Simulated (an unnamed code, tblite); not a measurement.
KH: GFN1-xTB, run from Python

These are simulated results from tblite 0.8.0, not measurements. The cell was built from a prototype and was relaxed with r2SCAN in plane waves (unnamed code). Not every such cell is a known phase. All runs are without spin polarisation.

The symmetry is P6_3/mmc (No. 194, hexagonal); a = 4.737 Å, c = 5.624 Å in the conventional setting, 27.32 Å³ an atom. K has 5 H at 2.74–2.81 Å; H has 5 K at 2.74–2.81 Å.

tblite solves periodic systems at the zone centre alone, so the script builds a cluster of 2×2×2 conventional cells (32 atoms), which folds in a coarse mesh of k points.

run.py reads:

```python
import json
from ase import Atoms
from ase.build import make_supercell
from ase.units import Bohr, GPa, Hartree
from tblite.interface import Calculator

atoms = Atoms(['K', 'K', 'H', 'H'],
              cell=[[4.737207, 0.0, -0.0], [-2.368603, 4.102542, 0.0], [-0.0, 0.0, 5.623554]],
              scaled_positions=[[0.333333, 0.666667, -0.062502], [0.666667, 0.333333, 0.437498], [0.333333, 0.666667, 0.437502], [0.666667, 0.333333, 0.937502]],
              pbc=True)
cluster = make_supercell(atoms, [[2, 0, 0], [0, 2, 0], [0, 0, 2]])
calc = Calculator('GFN1-xTB', cluster.numbers, cluster.positions / Bohr, lattice=cluster.cell[:] / Bohr, periodic=cluster.pbc)
calc.set('temperature', 0.02 / Hartree)
calc.set('max-iter', 150)
res = calc.singlepoint()
levels = res.get('orbital-energies') * Hartree
nv = round(res.get('orbital-occupations').sum() / 2)
cells = len(cluster) // len(atoms)
out = {'energy_per_cell': res.get('energy') * Hartree / cells, 'homo': levels[nv - 1], 'lumo': levels[nv],
       'stress': (-res.get('virial') * Hartree / cluster.get_volume() / GPa).tolist(), 'charges': res.get('charges')[:len(atoms)].tolist(), 'electrons': 2 * nv / cells}
json.dump(out, open('results.json', 'w'))
for key, value in out.items():
    print(key, value)
```

Command: `python run.py`.

The log:

```
------------------------------------------------------------
  cycle        total energy    energy error   density error
------------------------------------------------------------
      1     -8.141503444034  -8.0893756E+00   5.3988727E-01
      2      9.381997795189   1.7523501E+01   5.9277079E-01
      3     -14.58665024329  -2.3968648E+01   2.5043906E-01
      4     -8.699308706790   5.8873415E+00   2.2000267E-01
      5     -10.13419317187  -1.4348845E+00   2.0105621E-01
      6     -14.63074865565  -4.4965555E+00   5.5015684E-02
      7     -15.01093139760  -3.8018274E-01   8.4944086E-03
      8     -14.98908532236   2.1846075E-02   1.5531246E-02
      9     -15.01685550534  -2.7770183E-02   3.8394315E-03
     10     -15.01838792385  -1.5324185E-03   1.7117607E-03
     11     -15.01874162078  -3.5369693E-04   3.5604236E-04
     12     -15.01875703514  -1.5414366E-05   7.9765926E-05
     13     -15.01875783045  -7.9530709E-07   6.6988960E-06
------------------------------------------------------------

energy_per_cell -51.085152116358444
homo 10.681048800496406
lumo 16.00978414511835
stress [[-2.184644823794827, -0.009835206826090126, 0.00017130655161406617], [-0.009835206826090195, -2.1960020197152237, -9.890389224977417e-05], [0.00017130655161403145, -9.89038922497614e-05, -3.2189164993162622]]
charges [0.4818779915570161, 0.48187797858718634, -0.4824215652395235, -0.48265048805725036]
electrons 4.0
```

The cycle table is in hartree for the whole cluster, and the lines after it are in eV (the energy for one cell). The printed stress is in GPa and positive in compression, and the pressure is its mean diagonal.

GFN1-xTB gives a gap of 5.33 eV. On the same cell, plane-wave PBE (unnamed code, 6×6×4 k points and the special points) gives a gap of 3.49 eV and r2SCAN a gap of 3.72 eV; on shared hosts these took about 2.9 and 8.1 core-seconds on the 4-atom cell. Semilocal gaps usually lie below measured ones. xTB was fitted to molecules, so gaps, charges and pressures of solids can be far off, and the gap also depends on the size of the cluster.

The same script was run on cells scaled at fixed shape and fractional coordinates:

```
volume (Å³/atom)  energy (meV/atom)  pressure (GPa, positive in compression)  gap (eV)
           24.04              -44.7                                    -1.60      5.85
           25.68              -24.7                                    -2.24      5.57
           27.32                0.0                                    -2.53      5.33
           28.96               26.4                                    -2.59      5.11
           30.60               52.7                                    -2.52      4.91
```

The minimum lies beyond the smallest of these volumes.

xTB was fitted mostly to molecules, and a small cluster samples few k points, so gaps, pressures and kinks along a curve can be far from a solid's.
